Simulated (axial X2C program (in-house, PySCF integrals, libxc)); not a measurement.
# A two-component session on BrGa⁺: EOM-EA-CCSD levels

Wanted for BrGa⁺: EOM-EA-CCSD levels, at the two-component level.

The runs use an in-house X2C program for linear molecules on PySCF integrals; two-component X2C with atomic mean-field terms, Br dyall-acv3z, Ga dyall-acv3z.

All values are calculated.

## Step 1: The job

File task.json:

```json
{"zs": [35, 31], "q": 1, "bas": ["dyall-acv3z", "dyall-acv3z"], "r0": 2.38, "eom": "ea", "thr": -2.0, "nmax": 92, "grid": [1, 0.96, 1.045, 0.92, 1.09, 1.15]}
```

Keys: zs atomic numbers; q charge; bas basis sets; r0 starting distance in Å; eom kind of EOM run; thr threshold in hartree for freezing inner shells (an s shell follows its p shell); nmax most natural virtual spinors; grid distances as factors.

The run is started by

```bash
$ python soeom.py task.json out
```

Nuclei are Gaussian, cores are contracted, and the Gaunt term is on.

## Step 2: EOM-EA-CCSD at 2.266 Å

Reference: the closed shell BrGa²⁺; 18 electrons correlated, 84 virtual spinors; roots sought by Ω: 1/2: 5, 3/2: 4, 5/2: 2, 7/2: 1.

Output:

```text
two-component X2C + atomic mean field  HF
basis functions 242  fitting functions 1336  grid points 5799
iter        total energy     max residual
   1      -4544.377467299     2.20e-01
   2      -4544.411398976     1.01e-02
   3      -4544.412416794     5.88e-03
   4      -4544.412838212     9.93e-04
   5      -4544.412956407     8.31e-04
   6      -4544.413016641     7.21e-04
   7      -4544.413107626     5.51e-04
   8      -4544.413206841     2.75e-04
   9      -4544.413240762     4.18e-05
  10      -4544.413241584     1.19e-05
  11      -4544.413241642     1.96e-06
  12      -4544.413241642     9.44e-07
converged
one-electron -6798.32115546  Coulomb 2167.38188922  exact exchange -165.21583660  xc functional 0.00000000  nuclear repulsion 253.37920293  atomic mean-field constant -1.63734175
correlated 18  virtual 340  natural virtual 84  E(MP2) -0.666817354  MP2 remainder -0.193007099
iter   CCSD correlation   residual
   1     -0.444782010   1.37e-01
   2     -0.457938335   6.43e-02
   3     -0.460804375   3.09e-02
   4     -0.460482535   1.29e-02
   5     -0.460716557   8.59e-03
   6     -0.460749866   7.42e-03
   7     -0.460788142   6.50e-03
   8     -0.460982959   4.61e-03
   9     -0.460965909   2.84e-03
  10     -0.460997052   1.29e-03
  11     -0.460985403   5.83e-04
  12     -0.460992278   2.21e-04
  13     -0.460991174   8.75e-05
  14     -0.460993549   3.03e-05
  15     -0.460993277   1.31e-05
  16     -0.460993466   6.16e-06
  17     -0.460993341   2.81e-06
  18     -0.460993293   1.78e-06
  19     -0.460993280   1.09e-06
(T) -0.011575815  T1 0.0494  D1 0.1360  max T2 0.109
EOM-EA-CCSD roots
2*Omega      energy/Eh   energy/eV  one-particle weight
    1      -0.61787287    -16.8132      0.951
    1      -0.46261789    -12.5885      0.013
    1      -0.44690279    -12.1608      0.900
    1      -0.38779767    -10.5525      0.286
    1      -0.32909018     -8.9550      0.006  not converged
    3      -0.47014759    -12.7934      0.004
    3      -0.44362723    -12.0717      0.917
    3      -0.32514485     -8.8476      0.000
    3      -0.30973319     -8.4283      0.000
    5      -0.31799332     -8.6530      0.000
    5      -0.29424448     -8.0068      0.000
    7      -0.30565558     -8.3173      0.000
```

T1 in the output is the amplitude norm over the root of the electron number; divide by √2 for the Lee–Taylor value.

```csv
Ω,binding energy (eV),above lowest (cm⁻¹),spinor,weight
1/2,16.813,0,"31% Ga sσ, 30% Br pσ, 30% Ga pσ",0.95
1/2,12.161,37520,"78% Ga pπ, 11% Br dπ",0.90
3/2,12.072,38240,"78% Ga pπ, 11% Br dπ",0.92
```

Run time: 24 s. Hardware: 1 thread of Arm Neoverse V2, shared host; peak memory 1.1 GiB.

## Step 3: EOM-EA-CCSD at 2.175 Å

```csv
Ω,binding energy (eV),above lowest (cm⁻¹),spinor,weight
1/2,16.860,0,"33% Ga pσ, 32% Ga sσ, 26% Br pσ",0.96
1/2,12.195,37630,"75% Ga pπ, 12% Br dπ",0.73
3/2,12.017,39060,"75% Ga pπ, 12% Br dπ, 6% Br pπ",0.60
```

Wall time 24 s (1 thread of Arm Neoverse V2, shared host); peak memory 1.1 GiB.

## Step 4: EOM-EA-CCSD at 2.368 Å

```csv
Ω,binding energy (eV),above lowest (cm⁻¹),spinor,weight
1/2,16.714,0,"34% Br pσ, 28% Ga sσ, 26% Ga pσ",0.94
1/2,12.100,37210,"81% Ga pπ, 10% Br dπ",0.92
3/2,12.018,37870,"82% Ga pπ, 10% Br dπ",0.92
```

It took 24 s on 1 thread of Arm Neoverse V2, shared host; peak memory 1.1 GiB.

## Step 5: EOM-EA-CCSD at 2.085 Å

```csv
Ω,binding energy (eV),above lowest (cm⁻¹),spinor,weight
1/2,16.867,0,"35% Ga pσ, 34% Ga sσ, 23% Br pσ",0.96
1/2,12.131,38200,"71% Ga pπ, 13% Br dπ, 6% Br pπ",0.93
3/2,12.045,38890,"71% Ga pπ, 13% Br dπ, 6% Br pπ",0.86
```

It took 24 s on 1 thread of Arm Neoverse V2, shared host; peak memory 1.1 GiB.

## Step 6: EOM-EA-CCSD at 2.470 Å

```csv
Ω,binding energy (eV),above lowest (cm⁻¹),spinor,weight
1/2,16.599,0,"38% Br pσ, 24% Ga sσ, 21% Ga pσ",0.94
1/2,11.960,37410,"84% Ga pπ, 9% Br dπ",0.90
3/2,11.886,38010,"84% Ga pπ, 9% Br dπ",0.91
```

It took 30 s on 1 thread of Arm Neoverse V2, shared host; peak memory 1.1 GiB.

## Step 7: EOM-EA-CCSD at 2.606 Å

```csv
Ω,binding energy (eV),above lowest (cm⁻¹),spinor,weight
1/2,16.477,0,"40% Br pσ, 19% Ga sσ, 19% Br pπ",0.94
1/2,11.705,38490,"87% Ga pπ, 8% Br dπ",0.88
3/2,11.637,39030,"87% Ga pπ, 8% Br dπ",0.89
```

It took 29 s on 1 thread of Arm Neoverse V2, shared host; peak memory 1.1 GiB.

## Step 8: Outcome

```
                     quantity                             value
       lowest root at 2.266 Å                Ω = 1/2, 16.813 eV
next root led by one particle  Ω = 1/2, about 37520 cm⁻¹ higher
          T1 of the reference                             0.035
```

The added electron is bound by 16.81 eV in a spinor of 31% Ga sσ, 30% Br pσ, 30% Ga pσ. Errors of 0.1 to 0.3 eV are usual at this size, and roots led by higher excitations are left out, so the list is incomplete, and low states of that kind can be missing. T1 or the largest double amplitude of the reference is raised, which lowers the reliability.
